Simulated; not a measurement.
# Cd2SeS: what a guessed cell relaxes into, part 2 of 4

Where does this trial cell of Cd2SeS go when cell and atoms are let free?

DFT PBE, scalar-relativistic, plane waves, PAW. Earlier steps stand in the parts before.

**3. A loose first relaxation**

input.yaml reads:

```yaml
crystal:
  lattice:
    - [4.82539852, 0.0, 0.0]
    - [0.0, 4.82539852, 0.0]
    - [0.0, 0.0, 4.63155321]
  atoms:
    - { symbol: Cd, position: [0.5, 0.0, 0.0] }
    - { symbol: Cd, position: [0.0, 0.5, 0.0] }
    - { symbol: Se, position: [0.0, 0.0, 0.0] }
    - { symbol: S, position: [0.5, 0.5, 0.5] }
basis:
  ecutwfc: 420
kpoints:
  mp_grid: { grid: [4, 4, 4] }
hamiltonian:
  xc: pbe
scf:
  occupations: { method: gaussian, width: 0.1 }
  lower_state_search: "off"
output:
  forces: true
  stress: true
  eigenvalues: true
relax:
  adjacent_minimum: "off"
  f_tol: 0.04
  max_steps: 70
  cell: { stress_tol: 0.4 }
```

The run is started by

```bash
$ dft run input.yaml --threads 1 --pin off --max-ram 2560MiB --backend cpu --events-out ev --progress --plain --runs-dir out
```

Log:

```text
Warning: RAYON_NUM_THREADS=1 ignored (pool sized by the plan → 1); use --threads N
Engine: dft, x86_64-unknown-linux-gnu
Pseudopotentials: kind: paw
Pseudopotential: Cd, paw, valence charge 20, recommended cutoff 420 eV (normal), Cd.paw
Pseudopotential: Se, paw, valence charge 16, recommended cutoff 420 eV (normal), Se.paw
Pseudopotential: S, paw, valence charge 6, recommended cutoff 420 eV (normal), S.paw
Functional definition: PBE
  parameter kappa = 0.804
  parameter beta = 0.06672455060314922
  exchange = pbe_x(kappa = kappa, mu = beta*pi^2/3)
  correlation = pbe_c(beta = beta)
Crystal: 4 atoms, lattice volume = 107.843 Å³
Basis set: ecut = 420 eV, 2091 PW (Γ), exchange–correlation on 72×72×64 points (8 copies of the dense FFT grid, shifted against one another)
Bands: 38, of which v1, the nominal top of the filled ones, is band 31 counted from 1 (30 counted from 0)
Symmetry: 16 space group operations
Space group: P4/mmm (ITA 123), of the structure as read, at distance tolerance 4.8e-5 Å
k-points: 18 of 64
Non-local potential: Cd, projectors of the file, l = 0: 3, l = 1: 2, l = 2: 2, l = 3: 1
Non-local potential: Se, projectors of the file, l = 0: 2, l = 1: 2, l = 2: 3, l = 3: 1
Non-local potential: S, projectors of the file, l = 0: 2, l = 1: 2, l = 2: 2
PAW form: soft (Blöchl's): semilocal exchange-correlation on the pseudo side does not see the compensation charge
PAW one-centre angular grid: Cd, 590 points (default); XC on 64 Gauss nodes
PAW one-centre angular grid: Se, 590 points (default); XC on 64 Gauss nodes
PAW one-centre angular grid: S, 110 points (default); XC on 64 Gauss nodes
Initial density: superposition of atomic densities (neutral atoms: chi_scale 0, normalization atom), corrected by the library's trained network
Initial wavefunctions: pseudopotential atomic-orbital guess
Functional: x = pbe(κ = 0.804, μ = 0.2195149727645171), c = pbe(β = 0.06672455060314922)
SCF iter   1: F=—  HF=-22879.282963 eV  |F-HF|=—  |Δ(HF+E_count)|=         —  Δρ=2.71e-3  dr2=9.92e-3  ethr=1.77e-3  ⟨swp⟩=6.3  Hψ=2718  notcnv=0  defer=3
preconditioner: auto → Resta (q_TF=auto, 2.488 Å⁻¹)  ε∞=4.3  [insulator: Δε(μ)=0.132 eV  Ē_g=11.798 eV  σ=0.100 eV  W_gap=0.54  n_scr=26 (ndim 8)  ℏωp=21.5 eV  f_vac=0.118  D(μ)=0.74/eV (n_scr^D=0)  ε∞_Penn≈4.3]
SCF iter   2: F=—  HF=-22879.282532 eV  |F-HF|=—  |Δ(HF+E_count)|=   4.31e-4  Δρ=1.52e-3  dr2=2.98e-3  ethr=1.60e-5  ⟨swp⟩=1.6  Hψ=923  notcnv=0  defer=7
SCF iter   3: F=—  HF=-22879.282375 eV  |F-HF|=—  |Δ(HF+E_count)|=   1.57e-4  Δρ=6.58e-4  dr2=1.18e-3  ethr=4.81e-6  ⟨swp⟩=2.0  Hψ=961  notcnv=0  defer=7
SCF iter   4: F=—  HF=-22879.282237 eV  |F-HF|=—  |Δ(HF+E_count)|=   1.38e-4  Δρ=2.23e-4  dr2=6.73e-5  ethr=1.91e-6  ⟨swp⟩=2.0  Hψ=762  notcnv=0  defer=7
SCF iter   5: F=—  HF=-22879.282407 eV  |F-HF|=—  |Δ(HF+E_count)|=   1.70e-4  Δρ=9.39e-5  dr2=1.08e-5  ethr=1.09e-7  ⟨swp⟩=2.2  Hψ=1001  notcnv=0  defer=7
SCF iter   6: F=—  HF=-22879.282410 eV  |F-HF|=—  |Δ(HF+E_count)|=   3.00e-6  Δρ=3.04e-5  dr2=2.13e-6  ethr=1.74e-8  ⟨swp⟩=2.0  Hψ=1062  notcnv=0  defer=7
SCF iter   7: F=—  HF=-22879.282411 eV  |F-HF|=—  |Δ(HF+E_count)|=   9.23e-7  Δρ=1.05e-5  dr2=1.60e-7  ethr=3.43e-9  ⟨swp⟩=2.3  Hψ=873  notcnv=0  defer=7
SCF iter   8: F=-22879.282411 eV  HF=-22879.282411 eV  |F-HF|=1.60e-8  |Δ(HF+E_count)|=   2.45e-7  Δρ=3.36e-6  dr2=2.47e-8  ethr=1.61e-10  ⟨swp⟩=8.5  Hψ=2821  notcnv=0
SCF 1 converged in 8 iterations: F = -22879.282411 eV  dr2 = 2.47e-8
relax step   1: F+E_penalty+E_count = -22879.28241083 eV  Δ(F+E_penalty+E_count) = +0.000e0 eV  max|allowed force component| = 2.919e-28 eV/Å  Δτ_max = 0.0000 Å  P = +4.422 GPa  Ω = 107.843 Å³  (8 SCF iters, dr2 threshold 1.00e-7 eV, accepted)
Crystal: 4 atoms, lattice volume = 109.684 Å³
Basis set: ecut = 420 eV, 2123 PW (Γ), exchange–correlation on 72×72×64 points (8 copies of the dense FFT grid, shifted against one another)
Initial density: handed on by an earlier stage of this run
Initial wavefunctions: those handed on with the density
iter 1 solved again at ethr=3.28e-5 eV; its pass at ethr=3.10e-3 eV (dr2=2.03e-2 eV) is discarded
SCF iter   1: F=—  HF=-22879.903338 eV  |F-HF|=—  |Δ(HF+E_count)|=         —  Δρ=3.35e-3  dr2=2.00e-2  ethr=3.28e-5  ⟨swp⟩=2.0  Hψ=3984  notcnv=0
preconditioner: auto → LDOS  [insulator: Δε(μ)=0.205 eV  Ē_g=11.581 eV  σ=0.100 eV  W_gap=0.55  n_scr=26 (ndim 8)  ℏωp=21.3 eV  f_vac=0.100  D(μ)=1.31/eV (n_scr^D=6)  ε∞_Penn≈4.4  β→1.0]
SCF iter   2: F=—  HF=-22879.902386 eV  |F-HF|=—  |Δ(HF+E_count)|=   9.52e-4  Δρ=2.47e-3  dr2=7.32e-3  ethr=3.23e-5  ⟨swp⟩=2.1  Hψ=1100  notcnv=0
preconditioner: auto → Kerker (q_TF=auto, 2.481 Å⁻¹)  [metal: Δε(μ)=0.085 eV  Ē_g=11.507 eV  σ=0.100 eV  W_gap=0.40  n_scr=26 (ndim 8)  ℏωp=21.3 eV  f_vac=0.102  D(μ)=0.84/eV (n_scr^D=0)  β→0.5]
SCF iter   3: F=—  HF=-22879.900237 eV  |F-HF|=—  |Δ(HF+E_count)|=   2.15e-3  Δρ=5.82e-4  dr2=5.21e-4  ethr=1.18e-5  ⟨swp⟩=2.2  Hψ=1216  notcnv=0
SCF iter   4: F=—  HF=-22879.900330 eV  |F-HF|=—  |Δ(HF+E_count)|=   9.27e-5  Δρ=2.23e-4  dr2=1.21e-4  ethr=8.40e-7  ⟨swp⟩=2.1  Hψ=1073  notcnv=0
SCF iter   5: F=—  HF=-22879.900507 eV  |F-HF|=—  |Δ(HF+E_count)|=   1.77e-4  Δρ=1.10e-4  dr2=2.01e-5  ethr=1.95e-7  ⟨swp⟩=2.1  Hψ=1140  notcnv=0
SCF iter   6: F=—  HF=-22879.900516 eV  |F-HF|=—  |Δ(HF+E_count)|=   9.78e-6  Δρ=5.00e-5  dr2=3.17e-6  ethr=3.25e-8  ⟨swp⟩=2.0  Hψ=1125  notcnv=0
SCF iter   7: F=-22879.900521 eV  HF=-22879.900520 eV  |F-HF|=3.43e-7  |Δ(HF+E_count)|=   3.98e-6  Δρ=1.26e-5  dr2=2.23e-7  ethr=6.45e-10  ⟨swp⟩=7.7  Hψ=3578  notcnv=0
SCF 2 converged in 7 iterations: F = -22879.900521 eV  dr2 = 2.23e-7
relax step   2: F+E_penalty+E_count = -22879.90052072 eV  Δ(F+E_penalty+E_count) = -6.181e-1 eV  max|allowed force component| = 5.414e-29 eV/Å  Δτ_max = 0.0000 Å  P = +0.308 GPa  Ω = 109.684 Å³  energy of the carried Pulay correction = -4.786e-4 eV  (7 SCF iters, dr2 threshold 4.00e-7 eV, accepted)
Crystal: 4 atoms, lattice volume = 106.859 Å³
Basis set: ecut = 420 eV, 2089 PW (Γ), exchange–correlation on 72×72×64 points (8 copies of the dense FFT grid, shifted against one another)
iter 1 solved again at ethr=1.95e-5 eV; its pass at ethr=3.10e-3 eV (dr2=1.21e-2 eV) is discarded
SCF iter   1: F=—  HF=-22880.192967 eV  |F-HF|=—  |Δ(HF+E_count)|=         —  Δρ=2.80e-3  dr2=1.20e-2  ethr=1.95e-5  ⟨swp⟩=2.1  Hψ=4159  notcnv=0
preconditioner: auto → LDOS  [metal: Δε(μ)=0.109 eV  Ē_g=11.555 eV  σ=0.100 eV  W_gap=0.45  n_scr=30 (ndim 8)  ℏωp=21.6 eV  f_vac=0.074  D(μ)=1.54/eV (n_scr^D=6)  β→1.0]
SCF iter   2: F=—  HF=-22880.192523 eV  |F-HF|=—  |Δ(HF+E_count)|=   4.44e-4  Δρ=2.27e-3  dr2=6.51e-3  ethr=1.94e-5  ⟨swp⟩=2.0  Hψ=1171  notcnv=0
SCF iter   3: F=—  HF=-22880.190819 eV  |F-HF|=—  |Δ(HF+E_count)|=   1.70e-3  Δρ=5.53e-4  dr2=2.85e-4  ethr=1.05e-5  ⟨swp⟩=2.3  Hψ=1259  notcnv=0
SCF iter   4: F=—  HF=-22880.190851 eV  |F-HF|=—  |Δ(HF+E_count)|=   3.21e-5  Δρ=1.27e-4  dr2=1.72e-5  ethr=4.60e-7  ⟨swp⟩=2.0  Hψ=1188  notcnv=0
SCF iter   5: F=—  HF=-22880.190848 eV  |F-HF|=—  |Δ(HF+E_count)|=   2.73e-6  Δρ=2.30e-5  dr2=4.31e-7  ethr=2.77e-8  ⟨swp⟩=2.1  Hψ=1190  notcnv=0
SCF iter   6: F=-22880.190849 eV  HF=-22880.190849 eV  |F-HF|=9.59e-9  |Δ(HF+E_count)|=   5.61e-7  Δρ=5.20e-6  dr2=2.62e-8  ethr=6.45e-10  ⟨swp⟩=8.7  Hψ=3503  notcnv=0
SCF 3 converged in 6 iterations: F = -22880.190849 eV  dr2 = 2.62e-8
relax step   3: F+E_penalty+E_count = -22880.19084882 eV  Δ(F+E_penalty+E_count) = -2.903e-1 eV  max|allowed force component| = 2.722e-29 eV/Å  Δτ_max = 0.0000 Å  P = -0.597 GPa  Ω = 106.859 Å³  energy of the carried Pulay correction = +6.106e-5 eV  (6 SCF iters, dr2 threshold 4.00e-7 eV, accepted)
Crystal: 4 atoms, lattice volume = 102.774 Å³
Basis set: ecut = 420 eV, 2005 PW (Γ), exchange–correlation on 72×72×64 points (8 copies of the dense FFT grid, shifted against one another)
iter 1 solved again at ethr=3.36e-5 eV; its pass at ethr=3.10e-3 eV (dr2=2.08e-2 eV) is discarded
SCF iter   1: F=—  HF=-22880.386511 eV  |F-HF|=—  |Δ(HF+E_count)|=         —  Δρ=3.64e-3  dr2=2.09e-2  ethr=3.36e-5  ⟨swp⟩=2.0  Hψ=4264  notcnv=0
preconditioner: auto → LDOS  [metal: Δε(μ)=0.062 eV  Ē_g=11.616 eV  σ=0.100 eV  W_gap=0.32  n_scr=30 (ndim 8)  ℏωp=22.0 eV  f_vac=0.045  D(μ)=2.42/eV (n_scr^D=18)  β→1.0]
SCF iter   2: F=—  HF=-22880.382402 eV  |F-HF|=—  |Δ(HF+E_count)|=   4.11e-3  Δρ=1.85e-3  dr2=4.60e-3  ethr=3.36e-5  ⟨swp⟩=2.1  Hψ=1115  notcnv=0
SCF iter   3: F=—  HF=-22880.381580 eV  |F-HF|=—  |Δ(HF+E_count)|=   8.22e-4  Δρ=7.45e-4  dr2=5.71e-4  ethr=7.41e-6  ⟨swp⟩=2.0  Hψ=1266  notcnv=0
SCF iter   4: F=—  HF=-22880.381388 eV  |F-HF|=—  |Δ(HF+E_count)|=   1.91e-4  Δρ=1.52e-4  dr2=3.89e-5  ethr=9.21e-7  ⟨swp⟩=2.0  Hψ=1162  notcnv=0
SCF iter   5: F=—  HF=-22880.381466 eV  |F-HF|=—  |Δ(HF+E_count)|=   7.74e-5  Δρ=8.93e-5  dr2=1.66e-5  ethr=6.28e-8  ⟨swp⟩=2.0  Hψ=1182  notcnv=0
SCF iter   6: F=—  HF=-22880.381463 eV  |F-HF|=—  |Δ(HF+E_count)|=   2.56e-6  Δρ=2.62e-5  dr2=2.29e-6  ethr=2.68e-8  ⟨swp⟩=2.5  Hψ=1033  notcnv=0
SCF iter   7: F=-22880.381463 eV  HF=-22880.381463 eV  |F-HF|=2.05e-8  |Δ(HF+E_count)|=   3.85e-7  Δρ=8.01e-6  dr2=6.54e-8  ethr=6.45e-10  ⟨swp⟩=8.8  Hψ=3538  notcnv=0
SCF 4 converged in 7 iterations: F = -22880.381463 eV  dr2 = 6.54e-8
relax step   4: F+E_penalty+E_count = -22880.38146273 eV  Δ(F+E_penalty+E_count) = -1.906e-1 eV  max|allowed force component| = 1.883e-29 eV/Å  Δτ_max = 0.0000 Å  P = -0.580 GPa  Ω = 102.774 Å³  energy of the carried Pulay correction = +9.277e-4 eV  (7 SCF iters, dr2 threshold 4.00e-7 eV, accepted)
Crystal: 4 atoms, lattice volume = 98.298 Å³
Basis set: ecut = 420 eV, 1949 PW (Γ), exchange–correlation on 72×72×64 points (8 copies of the dense FFT grid, shifted against one another)
iter 1 solved again at ethr=3.57e-5 eV; its pass at ethr=3.10e-3 eV (dr2=2.21e-2 eV) is discarded
SCF iter   1: F=—  HF=-22880.499864 eV  |F-HF|=—  |Δ(HF+E_count)|=         —  Δρ=3.77e-3  dr2=2.24e-2  ethr=3.57e-5  ⟨swp⟩=2.0  Hψ=4297  notcnv=0
preconditioner: auto → LDOS  [metal: Δε(μ)=0.010 eV  Ē_g=11.660 eV  σ=0.100 eV  W_gap=0.06  n_scr=30 (ndim 8)  ℏωp=22.5 eV  f_vac=0.019  D(μ)=1.96/eV (n_scr^D=10)  β→1.0]
SCF iter   2: F=—  HF=-22880.497233 eV  |F-HF|=—  |Δ(HF+E_count)|=   2.63e-3  Δρ=2.61e-3  dr2=1.07e-2  ethr=3.57e-5  ⟨swp⟩=2.0  Hψ=1120  notcnv=0
SCF iter   3: F=—  HF=-22880.495353 eV  |F-HF|=—  |Δ(HF+E_count)|=   1.88e-3  Δρ=1.27e-3  dr2=2.15e-3  ethr=1.72e-5  ⟨swp⟩=2.0  Hψ=1214  notcnv=0
SCF iter   4: F=—  HF=-22880.494878 eV  |F-HF|=—  |Δ(HF+E_count)|=   4.75e-4  Δρ=4.34e-4  dr2=3.29e-4  ethr=3.47e-6  ⟨swp⟩=2.8  Hψ=1316  notcnv=0
SCF iter   5: F=—  HF=-22880.494867 eV  |F-HF|=—  |Δ(HF+E_count)|=   1.12e-5  Δρ=1.65e-4  dr2=5.60e-5  ethr=5.31e-7  ⟨swp⟩=2.1  Hψ=915  notcnv=0
SCF iter   6: F=—  HF=-22880.494857 eV  |F-HF|=—  |Δ(HF+E_count)|=   9.59e-6  Δρ=2.56e-5  dr2=7.17e-7  ethr=9.04e-8  ⟨swp⟩=2.4  Hψ=1124  notcnv=0
SCF iter   7: F=-22880.494857 eV  HF=-22880.494857 eV  |F-HF|=3.06e-9  |Δ(HF+E_count)|=   2.45e-7  Δρ=6.75e-6  dr2=5.60e-8  ethr=6.45e-10  ⟨swp⟩=9.1  Hψ=3639  notcnv=0
SCF 5 converged in 7 iterations: F = -22880.494857 eV  dr2 = 5.60e-8
relax step   5: F+E_penalty+E_count = -22880.49485742 eV  Δ(F+E_penalty+E_count) = -1.134e-1 eV  max|allowed force component| = 5.956e-29 eV/Å  Δτ_max = 0.0000 Å  P = -0.139 GPa  Ω = 98.298 Å³  energy of the carried Pulay correction = +1.959e-3 eV  (7 SCF iters, dr2 threshold 4.00e-7 eV, accepted)
Crystal: 4 atoms, lattice volume = 95.877 Å³
Basis set: ecut = 420 eV, 1885 PW (Γ), exchange–correlation on 72×72×64 points (8 copies of the dense FFT grid, shifted against one another)
iter 1 solved again at ethr=3.87e-5 eV; its pass at ethr=3.10e-3 eV (dr2=2.40e-2 eV) is discarded
SCF iter   1: F=—  HF=-22880.511086 eV  |F-HF|=—  |Δ(HF+E_count)|=         —  Δρ=3.43e-3  dr2=2.31e-2  ethr=3.87e-5  ⟨swp⟩=2.0  Hψ=3774  notcnv=0
preconditioner: auto → Kerker (q_TF=auto, 2.537 Å⁻¹)  [metal: Δε(μ)=0.047 eV  Ē_g=11.688 eV  σ=0.100 eV  W_gap=0.26  n_scr=30 (ndim 8)  ℏωp=22.8 eV  f_vac=0.006  D(μ)=2.72/eV (n_scr^D=18)]
SCF iter   2: F=—  HF=-22880.508169 eV  |F-HF|=—  |Δ(HF+E_count)|=   2.92e-3  Δρ=1.77e-3  dr2=7.33e-3  ethr=3.72e-5  ⟨swp⟩=1.1  Hψ=685  notcnv=0
SCF iter   3: F=—  HF=-22880.506984 eV  |F-HF|=—  |Δ(HF+E_count)|=   1.18e-3  Δρ=4.52e-4  dr2=2.98e-4  ethr=1.18e-5  ⟨swp⟩=2.2  Hψ=1026  notcnv=0
SCF iter   4: F=—  HF=-22880.506972 eV  |F-HF|=—  |Δ(HF+E_count)|=   1.26e-5  Δρ=2.52e-4  dr2=7.42e-5  ethr=4.80e-7  ⟨swp⟩=2.0  Hψ=1152  notcnv=0
SCF iter   5: F=—  HF=-22880.506957 eV  |F-HF|=—  |Δ(HF+E_count)|=   1.42e-5  Δρ=7.60e-5  dr2=1.59e-5  ethr=1.20e-7  ⟨swp⟩=2.0  Hψ=1056  notcnv=0
SCF iter   6: F=—  HF=-22880.506958 eV  |F-HF|=—  |Δ(HF+E_count)|=   2.72e-7  Δρ=3.70e-5  dr2=2.45e-6  ethr=2.56e-8  ⟨swp⟩=2.1  Hψ=1099  notcnv=0
SCF iter   7: F=-22880.506957 eV  HF=-22880.506958 eV  |F-HF|=1.33e-7  |Δ(HF+E_count)|=   6.88e-8  Δρ=1.75e-5  dr2=3.17e-7  ethr=6.45e-10  ⟨swp⟩=7.6  Hψ=3685  notcnv=0
SCF 6 converged in 7 iterations: F = -22880.506957 eV  dr2 = 3.17e-7
relax step   6: F+E_penalty+E_count = -22880.50695742 eV  Δ(F+E_penalty+E_count) = -1.210e-2 eV  max|allowed force component| = 3.229e-29 eV/Å  Δτ_max = 0.0000 Å  P = +0.217 GPa  Ω = 95.877 Å³  energy of the carried Pulay correction = +2.552e-3 eV  (7 SCF iters, dr2 threshold 4.00e-7 eV, accepted)
Basis set: ecut = 420 eV, 1885 PW (Γ), exchange–correlation on 72×72×50 points (8 copies of the dense FFT grid, shifted against one another)
Initial wavefunctions: pseudopotential atomic-orbital guess (no wavefunctions were taken with the density)
iter 1 solved again at ethr=1.54e-7 eV; its pass at ethr=3.10e-3 eV (dr2=9.55e-5 eV) is discarded
SCF iter   1: F=—  HF=-22880.504359 eV  |F-HF|=—  |Δ(HF+E_count)|=         —  Δρ=5.97e-4  dr2=1.42e-5  ethr=1.54e-7  ⟨swp⟩=3.0  Hψ=4153  notcnv=0
preconditioner: auto → Kerker (q_TF=auto, 2.537 Å⁻¹)  [metal: Δε(μ)=0.097 eV  Ē_g=11.650 eV  σ=0.100 eV  W_gap=0.48  n_scr=30 (ndim 8)  ℏωp=22.8 eV  f_vac=0.007  D(μ)=2.70/eV (n_scr^D=18)]
SCF iter   2: F=—  HF=-22880.505748 eV  |F-HF|=—  |Δ(HF+E_count)|=   1.39e-3  Δρ=3.04e-4  dr2=3.71e-6  ethr=2.29e-8  ⟨swp⟩=2.0  Hψ=908  notcnv=0
SCF iter   3: F=—  HF=-22880.506222 eV  |F-HF|=—  |Δ(HF+E_count)|=   4.74e-4  Δρ=3.09e-5  dr2=1.02e-7  ethr=5.99e-9  ⟨swp⟩=2.3  Hψ=1025  notcnv=0
SCF iter   4: F=—  HF=-22880.506226 eV  |F-HF|=—  |Δ(HF+E_count)|=   3.86e-6  Δρ=4.33e-6  dr2=1.80e-8  ethr=1.65e-10  ⟨swp⟩=2.0  Hψ=1129  notcnv=0
SCF iter   5: F=—  HF=-22880.506226 eV  |F-HF|=—  |Δ(HF+E_count)|=   3.67e-8  Δρ=1.77e-6  dr2=6.16e-9  ethr=2.90e-11  ⟨swp⟩=2.0  Hψ=958  notcnv=0
SCF iter   6: F=-22880.506226 eV  HF=-22880.506226 eV  |F-HF|=6.55e-11  |Δ(HF+E_count)|=  1.46e-11  Δρ=7.02e-7  dr2=1.08e-9  ethr=4.13e-12  ⟨swp⟩=4.0  Hψ=2201  notcnv=0
SCF 7 converged in 6 iterations: F = -22880.506226 eV  dr2 = 1.08e-9
relax step   7: F+E_penalty+E_count = -22880.50622626 eV  Δ(F+E_penalty+E_count) = +7.312e-4 eV  max|allowed force component| = 2.657e-29 eV/Å  Δτ_max = 0.0000 Å  P = +0.200 GPa  Ω = 95.877 Å³  stress off target by 3.28e-1 GPa  SCF on the basis re-selected at this cell (its energy is not comparable with the rows above)  (6 SCF iters)
basis re-selected at this cell: Δ(F+E_penalty+E_count) = +7.312e-4 eV, ΔP = -0.016 GPa vs the last step (what re-selecting the basis moved, of the pressure what is left beyond the Pulay correction that the steps carried, after the strain that the cell walked since its last selection, with what the two solves' SCF thresholds leave and, on support functions, any second-order correction that the steps lacked; it is no measure of the basis error at this ecutwfc). The dense FFT grid was sized anew with the basis: this SCF ran on 36×36×25 points, the steps before it on 36×36×32, so part of this shift can come from that change (see relax.cell in the input reference). This SCF's stress stands 3.28e-1 GPa from its target on what of the cell is left free (relax.cell.stress_tol is 4.00e-1 GPa) and its largest allowed force component is 2.66e-29 eV/Å (relax.f_tol is 4.00e-2 eV/Å): within both
SCF converged after 6 iterations
Free energy (F): -22880.506226 eV
Harris-Foulkes:  -22880.506226 eV  (|F-HF|=6.55e-11)
Internal energy: -22880.492734 eV  (E = F + TS)
E sigma→0 (E₀):  -22880.499480 eV
Entropy (-TS):   -0.013493 eV (-3.373 meV/atom)
Fermi energy:    9.253093 eV
--- Per-component energies (eV) ---
  E_band       = -1328.933106
  E_kinetic    = 1232.491312
  E_local      = -9900.211743  (includes V_loc(G=0)·N_el)
  E_nonlocal   = -499.379876
  E_hartree    = 4666.412114
  E_xc         = -552.892869
  E_vxc        = -626.307144  (∫ρ·V_xc dr)
  E_paw        = -10679.288947  (= ΣΔE_a)
  E_vpaw       = -868.348217  (= ΣTr[D̂ρ^β])
  E_aug_tail   = -0.000533  (compensation charges beyond the density's cutoff)
  E_ewald      = -7147.622191
  E_smearing   = -0.013493  (= −TS)
  E_closure    = -0.000000  (closes the sum)
  Σ components = -22880.506226   (vs F -22880.506226, Δ=0.00e0)
--- Forces (eV/Å), atoms counted from 1 ---
  atom   1  Cd     0.00000000     0.00000000     0.00000000
  atom   2  Cd     0.00000000    -0.00000000     0.00000000
  atom   3  Se     0.00000000     0.00000000     0.00000000
  atom   4  S     -0.00000000    -0.00000000     0.00000000
  max |Σ_I F_I| component: 2.48e-29 eV/Å
--- Stress (GPa, compression-positive) ---
        0.327706      -0.000000       0.000000
       -0.000000       0.327706       0.000000
        0.000000       0.000000      -0.054581
  P = ⅓ Tr σ = 0.2003 GPa (2.003 kbar)
--- Band table (eV; the first three rows and the last of 18) ---
  k-point 0: bands = ["-93.3559", "-93.3558", "-54.4461", "-54.4461", "-54.4373", "-54.4370", "-54.3946", "-54.3946", "-38.4249", "-38.4144", "-38.2955", "-38.2955", "-38.2605", "-4.6213", "-2.5773", "0.4458", "0.5355", "0.5831", "0.7463", "0.7463", "0.7964", "0.8929", "0.8929", "0.9677", "1.5079", "4.8896", "4.8896", "7.5711", "7.5711", "7.7725", "8.2011", "8.2977", "9.3189", "15.2445", "15.7935", "17.2194", "17.2194", "18.1913"]
  k-point 1: bands = ["-93.3559", "-93.3558", "-54.4460", "-54.4460", "-54.4384", "-54.4382", "-54.3945", "-54.3945", "-38.4249", "-38.4144", "-38.2956", "-38.2956", "-38.2600", "-4.4360", "-2.3153", "0.4615", "0.6075", "0.6518", "0.6518", "0.6931", "0.8120", "0.8120", "0.8875", "0.9710", "1.4386", "5.3040", "5.3040", "6.6584", "6.9905", "7.8342", "7.8342", "8.4499", "10.1739", "14.9603", "15.0850", "15.0850", "15.3917", "16.3258"]
  k-point 2: bands = ["-93.3559", "-93.3557", "-54.4460", "-54.4460", "-54.4395", "-54.4393", "-54.3945", "-54.3945", "-38.4248", "-38.4144", "-38.2957", "-38.2957", "-38.2595", "-4.2357", "-1.9905", "0.4773", "0.5584", "0.5584", "0.6463", "0.6898", "0.7424", "0.7424", "0.9743", "1.0133", "1.4288", "5.7507", "5.7759", "5.7759", "5.8337", "8.1007", "8.1007", "10.0738", "11.6539", "11.7933", "12.7694", "13.7223", "13.7223", "16.3116"]
  k-point 17: bands = ["-93.3558", "-93.3558", "-54.4473", "-54.4448", "-54.4394", "-54.4394", "-54.3956", "-54.3934", "-38.4240", "-38.4144", "-38.2957", "-38.2957", "-38.2592", "-3.5415", "-2.1310", "0.0189", "0.0189", "0.4054", "0.6922", "0.6922", "0.7304", "0.8208", "0.9872", "0.9872", "1.0801", "5.5268", "5.5268", "5.7694", "6.6305", "6.7471", "6.7471", "13.1185", "13.1185", "13.5549", "13.5549", "14.6529", "15.6005", "16.1576"]
--- Relaxed structure (6 steps of the walk, 6 accepted, 1 SCFs on fresh bases) ---
  F+E_penalty+E_count = -22880.50622626 eV   max|allowed force component| = 2.657e-29 eV/Å   (the final SCF, on the basis selected at the relaxed cell)
  cell:  # Å, volume = 95.8766 Å³
    - [5.154344056192975, -7.809729406125383e-34, 0.0]
    - [-7.809729406125383e-34, 5.154344056192975, 0.0]
    - [0.0, 0.0, 3.6088263866127246]
  atoms:
    - { symbol: Cd, position: [0.5, -1.0011674619840625e-34, 0.0] }
    - { symbol: Cd, position: [-1.529587706280393e-33, 0.5, 0.0] }
    - { symbol: Se, position: [1.0308343672532704e-33, 2.6007491621180477e-34, 0.0] }
    - { symbol: S, position: [0.5, 0.5, 0.5] }
```

Run time: 20 s. Hardware: 1 thread of Intel Xeon 6975P-C (Granite Rapids), shared host; peak memory 0.44 GiB.

Step by step:

```csv
step,E - E(step 1) (eV/cell),largest force component (eV/Å),pressure (GPa),volume (Å³)
1,0.0000,0.0000,4.42,107.84
2,-0.6181,0.0000,0.31,109.68
3,-0.9084,0.0000,-0.60,106.86
4,-1.0991,0.0000,-0.58,102.77
5,-1.2124,0.0000,-0.14,98.30
6,-1.2245,0.0000,0.22,95.88
7,-1.2238,0.0000,0.20,95.88
```

Step 1 is the start. Step 7 repeats the geometry before it on a plane-wave basis chosen anew for that cell, so its energy need not be comparable with the rows above.

|  | before | after | change |
| --- | --- | --- | --- |
| a (Å) | 4.825 | 5.154 | +6.8 % |
| b (Å) | 4.825 | 5.154 | +6.8 % |
| c (Å) | 4.632 | 3.609 | -22.1 % |
| volume (Å³/atom) | 26.96 | 23.97 | -11.1 % |
| shortest distance (Å) | 2.413 | 2.577 | +6.8 % |
| space group (0.01 Å) | P4/mmm | P4/mmm | same |

The run keeps the 16 symmetry operations of the start, so it could not have lowered the symmetry.

[end of part 2 of 4]
